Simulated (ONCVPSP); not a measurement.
# Pseudopotential generation for chlorine: ONCV, PBE

Do these settings give a usable potential? It is generated, then checked for transferability, scattering, ghosts and hardness.

The numbers are computed with ONCVPSP 4.0.1.1 (patched build) (PBE, scalar-relativistic, spin-unpolarised reference atom).

### 1 The design

Typed settings, in words:

- element: chlorine (Cl, Z = 17)
- type: optimised norm-conserving Vanderbilt (ONCV)
- frozen core: [Ne]
- valence charge: 7
- reference configuration: 3s2 3p5
- partial waves: 3s: rc 1.10 bohr, ncon 3, nbas 8, qcut 7.5 1/bohr, 3 projectors, debl 2.4 Ha; 3p: rc 1.30 bohr, ncon 4, nbas 9, qcut 5.1 1/bohr, 2 projectors, debl 0.9 Ha; d scattering state at 0.43 Ha: rc 1.15 bohr, ncon 4, nbas 8, qcut 8.7 1/bohr, 2 projectors, debl 1.1 Ha
- local potential: polynomial inside 0.70 bohr (lpopt 4, dvloc0 6 Ha)
- core correction: Teter function, fcfact 5.25, rcfact 1.45

An earlier all-electron run gives the scale for the radii.

All-electron outer shells of the reference configuration (PBE, scalar-relativistic, ld1.x):

| shell | level (eV) | outermost node (bohr) | outermost maximum (bohr) |
| --- | --- | --- | --- |
| 2s | -252.70 | 0.12 | 0.36 |
| 2p | -191.63 | – | 0.30 |
| 3s | -20.69 | 0.55 | 1.29 |
| 3p | -8.59 | 0.53 | 1.43 |

### 2 Generating the potential

Input file Cl.dat:

```
# ATOM AND REFERENCE CONFIGURATION
# atsym  z   nc   nv     iexc    psfile
  Cl 17.00    3    2        4      upf
#
#   n    l    f
    1    0    2.00
    2    0    2.00
    2    1    6.00
    3    0    2.00
    3    1    5.00
#
# PSEUDOPOTENTIAL AND OPTIMIZATION
# lmax
    2
#
#   l,   rc,      ep,       ncon, nbas, qcut
    0    1.10    0.00    3    8    7.50
    1    1.30    0.00    4    9    5.10
    2    1.15    0.43    4    8    8.70
#
# LOCAL POTENTIAL
# lloc, lpopt,  rc(5),   dvloc0
    4    4    0.70    6.00
#
# VANDERBILT-KLEINMAN-BYLANDER PROJECTORs
# l, nproj, debl
    0    3    2.40
    1    2    0.90
    2    2    1.10
#
# MODEL CORE CHARGE
# icmod, fcfact, rcfact
    3    5.25    1.45
#
# LOG DERIVATIVE ANALYSIS
# epsh1, epsh2, depsh
   -2.00    5.00    0.02
#
# OUTPUT GRID
# rlmax, drl
    6.00    0.01
#
# TEST CONFIGURATIONS
# ncnf
    4
# nvcnf
#   n    l    f
    2
    3    0    2.00
    3    1    4.00
#
    2
    3    0    2.00
    3    1    3.00
#
    2
    3    0    2.00
    3    1    2.00
#
    2
    3    0    2.00
    3    1    1.00
#
```

Command:

```bash
$ oncvpsp.x < Cl.dat > Cl.out
```

What the program wrote to Cl.out (without the consistency checks and plot data):

```text
ONCVPSP  (Optimized Norm-Conservinng Vanderbilt PSeudopotential)
scalar-relativistic version 4.0.1.1, modified

#   n    l    f        energy (Ha)
    1    0    2.00    -1.0110868E+02
    2    0    2.00    -9.2864454E+00
    2    1    6.00    -7.0422518E+00
    3    0    2.00    -7.6041725E-01
    3    1    5.00    -3.1586689E-01

Reference configufation results
  iterations    23
  all-electron total energy (Ha)   -4.61433302D+02

Begin loop to  construct optimized pseudo wave functions
and semi-local pseudopoentials for all angular momenta

   Wellstate for l =  0  n =  5
     eigenvalue =   1.6396
     asymptotic potential =   2.1396
     half-point radius =  3.9034

   Wellstate for l =  0  n =  5
     eigenvalue =   4.0396
     asymptotic potential =   4.5396
     half-point radius =  2.5151

Calculating optimized projector #   1

 for l=   0

    Fraction of norm inside rc  0.230373
    Optimizing pswf for qcut=   7.50 a_B^-1,  ecut=  28.14 Ha
    Residual kinetic energy error=  6.72D-05 Ha

    Energy error per electron        Cutoff
         Ha          eV             Ha
         0.01000     0.27211       11.85
         0.00100     0.02721       16.18
         0.00010     0.00272       20.85
         0.00001     0.00027      169.44

Calculating optimized projector #   2

 for l=   0

    Fraction of norm inside rc  0.057370
    Optimizing pswf for qcut=   7.50 a_B^-1,  ecut=  28.14 Ha
    Residual kinetic energy error=  3.82D-04 Ha

    Energy error per electron        Cutoff
         Ha          eV             Ha
         0.01000     0.27211       16.00
         0.00100     0.02721       24.41
         0.00010     0.00272       53.79
         0.00001     0.00027      220.16

Calculating optimized projector #   3

 for l=   0

    Fraction of norm inside rc  0.074526
    Optimizing pswf for qcut=   7.50 a_B^-1,  ecut=  28.14 Ha
    Residual kinetic energy error=  2.86D-03 Ha

    Energy error per electron        Cutoff
         Ha          eV             Ha
         0.01000     0.27211       23.15
         0.00100     0.02721       32.41
         0.00010     0.00272      149.48
         0.00001     0.00027      353.63

   Wellstate for l =  1  n =  4
     eigenvalue =   0.5841
     asymptotic potential =   1.0841
     half-point radius =  4.2496

Calculating optimized projector #   1

 for l=   1

    Fraction of norm inside rc  0.266328
    Optimizing pswf for qcut=   5.10 a_B^-1,  ecut=  12.98 Ha
    Residual kinetic energy error=  5.69D-04 Ha

    Energy error per electron        Cutoff
         Ha          eV             Ha
         0.01000     0.27211        5.21
         0.00100     0.02721        7.91
         0.00010     0.00272       40.00
         0.00001     0.00027      142.31

Calculating optimized projector #   2

 for l=   1

    Fraction of norm inside rc  0.105630
    Optimizing pswf for qcut=   5.10 a_B^-1,  ecut=  12.98 Ha
    Residual kinetic energy error=  5.23D-04 Ha

    Energy error per electron        Cutoff
         Ha          eV             Ha
         0.01000     0.27211        5.17
         0.00100     0.02721        7.78
         0.00010     0.00272       96.40
         0.00001     0.00027      200.89

   Wellstate for l =  2  n =  3
     eigenvalue =   0.4300
     asymptotic potential =   0.9300
     half-point radius =  3.0707

   Wellstate for l =  2  n =  4
     eigenvalue =   1.5300
     asymptotic potential =   2.0300
     half-point radius =  3.2228

Calculating optimized projector #   1

 for l=   2

    Fraction of norm inside rc  0.153815
    Optimizing pswf for qcut=   8.68 a_B^-1,  ecut=  37.71 Ha
    Residual kinetic energy error=  5.28D-04 Ha

    Energy error per electron        Cutoff
         Ha          eV             Ha
         0.01000     0.27211       24.23
         0.00100     0.02721       34.74
         0.00010     0.00272      103.72
         0.00001     0.00027      175.79

Calculating optimized projector #   2

 for l=   2

    Fraction of norm inside rc  0.157383
    Optimizing pswf for qcut=   8.68 a_B^-1,  ecut=  37.71 Ha
    Residual kinetic energy error=  1.04D-03 Ha

    Energy error per electron        Cutoff
         Ha          eV             Ha
         0.01000     0.27211       27.84
         0.00100     0.02721       37.90
         0.00010     0.00272       68.61
         0.00001     0.00027      201.79

Construct Vanderbilt / Kleinmman-Bylander projectors

B matrix Hermiticity error, ll=   0
   1   2   -1.2975E-04
   1   3   -3.4793E-04
   2   3   -1.0185E-04

  Orthonormal projector coefficients -3.4235E+01 -1.0094E+01  5.2894E+00

B matrix Hermiticity error, ll=   1
   1   2    4.2436E-05

  Orthonormal projector coefficients  1.0652E+01  2.9259E+00

B matrix Hermiticity error, ll=   2
   1   2    4.2488E-05

  Orthonormal projector coefficients -1.6321E+01 -2.3447E+00

Model core correction analysis
  based on d2Exc/dn_idn_j

d2excae - all-electron derivatives

   -3.535949D-02   -2.919261D-02
   -2.919331D-02   -2.694469D-02

d2excps - pseudofunction derivatives with no core correction

   -3.721611D-02   -3.057792D-02
   -3.057901D-02   -2.788921D-02

rms 2nd derivative error    1.429895E-03

rmatch, rhocmatch    0.8246    3.0893

Teter function model core charge with specified parameters

d2excps - pseudofunction derivatives with core correction

   -3.382071D-02   -2.834182D-02
   -2.834256D-02   -2.641695D-02

rms 2nd derivative error    1.011681E-03

Pseudoatom total energy  -15.011161

Diagnostic tests using Vanderbilt-Kleinman-Bylander pseudopotentials
  1 or more projectors used as specified by nproj input data

   l    rcore       rmatch      e in        delta e   norm test  slope test

   0   1.1055163   1.1390821  -0.7604173  -0.0000874   1.0000183   1.0003943
run_diag: lschvkbbe ERROR   2   1   0  60  1.63958274E+00  1.42562447E+00
   0   1.1055163   1.1390821   1.6395827  -0.2139583   0.1262260   0.1482059
run_diag: lschvkbbe ERROR   3   1   0  60  4.03958275E+00  3.58562447E+00
   0   1.1055163   1.1390821   4.0395827  -0.4539583   0.2577956   0.3409926

   1   1.3070993   1.3467857  -0.3158669   0.0000012   1.0000388   0.9999970
   1   1.3070993   1.3467857   0.5841331   0.0000115   1.0001479   1.0001479

   2   1.1527921   1.1877934   0.4300000   0.0000276   1.0001004   1.0001004
   2   1.1527921   1.1877934   1.5300000   0.0000306   1.0001492   1.0001492

 Testing for bound ghosts
   n   l    E NL Schr. Eq   E Basis Diag.   E Cutoff

       0                       -9.488319    283.28  WARNING - GHOST(-)
   1   0       -0.760505       -0.728943    283.28

   2   1       -0.315866       -0.286379    230.14

 Testing for highly-localized positive-energy ghosts
       l    <radius>/rc     E Basis Diag.   E Cutoff

Test configuration 0

   n   l     f        eae           eps        diff
   1   0  2.0000 -101.10868280
   2   0  2.0000   -9.28644538
   2   1  6.0000   -7.04225176
   3   0  2.0000   -0.76041725   -0.76050463   -8.74D-05
   3   1  5.0000   -0.31586689   -0.31586567    1.22D-06

    Total energies and differences
      AE_ref= -4.61433302D+02  AE_tst= -4.61433302D+02  dif=  0.00D+00
      PS_ref= -1.50111610D+01  PS_tst= -1.50111610D+01  dif=  1.24D-14
      PSP excitation error= -1.24D-14

Test configuration 1

   n   l     f        eae           eps        diff
   1   0  2.0000 -101.58997250
   2   0  2.0000   -9.75782389
   2   1  6.0000   -7.51474620
   3   0  2.0000   -1.17943899   -1.17937139    6.76D-05
   3   1  4.0000   -0.71388463   -0.71368535    1.99D-04

    Total energies and differences
      AE_ref= -4.61433302D+02  AE_tst= -4.60923400D+02  dif=  5.10D-01
      PS_ref= -1.50111610D+01  PS_tst= -1.45012922D+01  dif=  5.10D-01
      PSP excitation error=  3.42D-05

Test configuration 2

   n   l     f        eae           eps        diff
   1   0  2.0000 -102.16287788
   2   0  2.0000  -10.31132582
   2   1  6.0000   -8.07035097
   3   0  2.0000   -1.65066312   -1.65017001    4.93D-04
   3   1  3.0000   -1.16439521   -1.16366571    7.30D-04

    Total energies and differences
      AE_ref= -4.61433302D+02  AE_tst= -4.59988241D+02  dif=  1.45D+00
      PS_ref= -1.50111610D+01  PS_tst= -1.35664941D+01  dif=  1.44D+00
      PSP excitation error=  3.95D-04

Test configuration 3

   n   l     f        eae           eps        diff
   1   0  2.0000 -102.81896836
   2   0  2.0000  -10.93703232
   2   1  6.0000   -8.69929363
   3   0  2.0000   -2.16371979   -2.16248208    1.24D-03
   3   1  2.0000   -1.65791535   -1.65626436    1.65D-03

    Total energies and differences
      AE_ref= -4.61433302D+02  AE_tst= -4.58580469D+02  dif=  2.85D+00
      PS_ref= -1.50111610D+01  PS_tst= -1.21597825D+01  dif=  2.85D+00
      PSP excitation error=  1.45D-03

Test configuration 4

   n   l     f        eae           eps        diff
   1   0  2.0000 -103.55345251
   2   0  2.0000  -11.62888412
   2   1  6.0000   -9.39564964
   3   0  2.0000   -2.71129017   -2.70913541    2.15D-03
   3   1  1.0000   -2.18760453   -2.18482885    2.78D-03

    Total energies and differences
      AE_ref= -4.61433302D+02  AE_tst= -4.56660580D+02  dif=  4.77D+00
      PS_ref= -1.50111610D+01  PS_tst= -1.02419819D+01  dif=  4.77D+00
      PSP excitation error=  3.54D-03
```

It took 7 s on 1 thread of Neoverse-N1, shared host.

All-electron and pseudo partial waves u(r) = r·R(r), from the program's wave files:

| r (bohr) | 3s AE | 3s PS |
| --- | --- | --- |
| 0.065 | 0.2098 | 0.0105 |
| 0.130 | -0.0410 | 0.0236 |
| 0.195 | -0.2863 | 0.0422 |
| 0.260 | -0.4156 | 0.0688 |
| 0.325 | -0.4293 | 0.1052 |
| 0.390 | -0.3582 | 0.1517 |
| 0.455 | -0.2345 | 0.2076 |
| 0.520 | -0.0841 | 0.2719 |
| 0.585 | 0.0741 | 0.3431 |
| 0.650 | 0.2276 | 0.4189 |
| 0.715 | 0.3686 | 0.4965 |
| 0.780 | 0.4931 | 0.5725 |
| 0.845 | 0.5993 | 0.6440 |
| 0.910 | 0.6871 | 0.7084 |
| 0.975 | 0.7571 | 0.7644 |
| 1.040 | 0.8103 | 0.8113 |
| 1.105 | 0.8481 | 0.8481 |
| 1.170 | 0.8723 | 0.8723 |
| 1.235 | 0.8846 | 0.8845 |
| 1.300 | 0.8867 | 0.8867 |
| 1.365 | 0.8803 | 0.8803 |
| 1.430 | 0.8669 | 0.8669 |
| 1.495 | 0.8478 | 0.8478 |
| 1.560 | 0.8243 | 0.8243 |
| 1.625 | 0.7974 | 0.7973 |
| 1.690 | 0.7680 | 0.7679 |

Densities times 4π (e/bohr³); a dash where the program caps the true core:

| r (bohr) | pseudo valence | true core | model core |
| --- | --- | --- | --- |
| 0.065 | 0.07338 | – | 16.07 |
| 0.195 | 0.2855 | – | 14.91 |
| 0.325 | 0.7197 | – | 12.82 |
| 0.455 | 1.315 | – | 10.19 |
| 0.585 | 1.99 | – | 7.469 |
| 0.715 | 2.622 | 8.002 | 5.014 |
| 0.845 | 3.055 | 2.588 | 3.06 |
| 0.975 | 3.242 | 0.8343 | 1.679 |
| 1.105 | 3.183 | 0.2697 | 0.8147 |
| 1.235 | 2.877 | 0.08725 | 0.3401 |
| 1.365 | 2.439 | 0.02832 | 0.1167 |
| 1.495 | 1.984 | 0.009251 | 0.03014 |
| 1.625 | 1.57 | 0.003035 | 0.004605 |

### 3 The configuration tests of the same run

Excitation and ionisation energies from 3s2 3p5, with the error of the potential.

| valence configuration | charge | ΔE all-electron (eV) | error AE − PS (meV) |
| --- | --- | --- | --- |
| 3s2 3p4 | +1 | 13.875 | +0.9 |
| 3s2 3p3 | +2 | 39.322 | +11 |
| 3s2 3p2 | +3 | 77.629 | +39 |
| 3s2 3p1 | +4 | 129.872 | +96 |

### 4 Does it scatter like the atom?

Taken from the files of the generation run. The phase is arctan(r·R′/R) of the radial function R, unwrapped, with energies in Ha. A pole is an energy at which the radial function vanishes at the test radius. The pseudo phase is shifted by a multiple of π to meet the all-electron one at the reference energy. Levels narrower than the energy grid can be missing from the poles. The last column is the largest difference on the grid between −0.5 and +0.5 Ha.

| channel | radius (bohr) | reference (Ha) | poles AE | poles PS | window around the reference with phases within 0.05 rad (Ha) | largest difference near zero (rad) |
| --- | --- | --- | --- | --- | --- | --- |
| s | 1.12 | -0.76 | none | none | the whole range | 0.000 |
| p | 1.32 | -0.32 | 3.69 | 3.63 | the whole range | 0.000 |
| d | 1.17 | 0.43 | 4.81 | 4.81 | the whole range | 0.000 |

Phases (rad) along the scan:

| E (Ha) | s AE | s PS | p AE | p PS |
| --- | --- | --- | --- | --- |
| -1.98 | 0.357 | 0.356 | 0.700 | 0.699 |
| -1.62 | 0.148 | 0.148 | 0.505 | 0.504 |
| -1.26 | -0.087 | -0.087 | 0.232 | 0.232 |
| -0.90 | -0.326 | -0.326 | -0.111 | -0.111 |
| -0.54 | -0.544 | -0.544 | -0.463 | -0.463 |
| -0.18 | -0.728 | -0.728 | -0.752 | -0.752 |
| 0.18 | -0.876 | -0.876 | -0.963 | -0.963 |
| 0.54 | -0.993 | -0.993 | -1.112 | -1.112 |
| 0.90 | -1.087 | -1.087 | -1.220 | -1.220 |
| 1.26 | -1.161 | -1.161 | -1.300 | -1.300 |
| 1.62 | -1.222 | -1.222 | -1.363 | -1.363 |
| 1.98 | -1.273 | -1.273 | -1.413 | -1.414 |
| 2.34 | -1.315 | -1.316 | -1.455 | -1.456 |
| 2.70 | -1.352 | -1.352 | -1.491 | -1.492 |
| 3.06 | -1.383 | -1.383 | -1.522 | -1.524 |
| 3.42 | -1.411 | -1.411 | -1.550 | -1.554 |
| 3.78 | -1.435 | -1.435 | -1.577 | -1.583 |
| 4.14 | -1.457 | -1.457 | -1.602 | -1.611 |
| 4.50 | -1.477 | -1.477 | -1.627 | -1.640 |
| 4.86 | -1.496 | -1.496 | -1.652 | -1.671 |

### 5 Plane-wave cutoff and ghosts

Read off the output, the cutoffs (Ha) at which the residual kinetic energy of the hardest occupied pseudo-wave falls to 1 and 0.1 mHa per electron: 16 Ha and 40 Ha.

The program's own ghost test: GHOST(-) flagged for s at -258.2 eV; no localised positive-energy state flagged.

Cutoff (Ha) at which the first wave of each channel reaches a given error (Ha per electron):

| error | s | p | d |
| --- | --- | --- | --- |
| 1.0e-02 | 11.8 | 5.2 | 24.2 |
| 3.2e-03 | 14.1 | 6.5 | 29.7 |
| 1.0e-03 | 16.2 | 7.9 | 34.7 |
| 3.2e-04 | 18.4 | 16.1 | 42.2 |
| 1.0e-04 | 20.8 | 40.0 | 103.7 |
| 3.2e-05 | 106.8 | 94.6 | 161.0 |
| 1.0e-05 | 169.4 | 142.3 | 175.8 |

### 6 Summary of results

```
                                                quantity                 value
  cutoffs for 1 and 0.1 mHa per electron, occupied waves       16 Ha and 40 Ha
                                            bound ghosts       s at -258.19 eV
                                          GHOST(+) flags    none at low energy
                            largest test error (AE − PS)  +96 meV, for 3s2 3p1
largest phase difference near zero energy, channels read             0.000 rad
 rms error of d²Exc/dn², without and with the model core     1.43 and 1.01 mHa
```

In words: A bound ghost (s) makes it unfit for use: electrons can fall into a state that the atom doesn't have. Close by lies the frozen 2s level (-252.7 eV). The worst unpolarised test, 3s2 3p1, is off by 96 meV on 129.9 eV; by total energies transferability rates as fair. That test lies far up in energy; among those under 40 eV, nearer to bonding, the largest error is 11 meV. The potential is soft on the atom at that tolerance: the looser tolerance needs 16 Ha. At the looser tolerance the 3s wave is the slowest; 3p needs 8 Ha. That counts occupied waves only; other projectors can need more. Near zero energy the phases of the channels with partial waves agree within 0.001 rad. All of this concerns the isolated atom, not yet a solid.
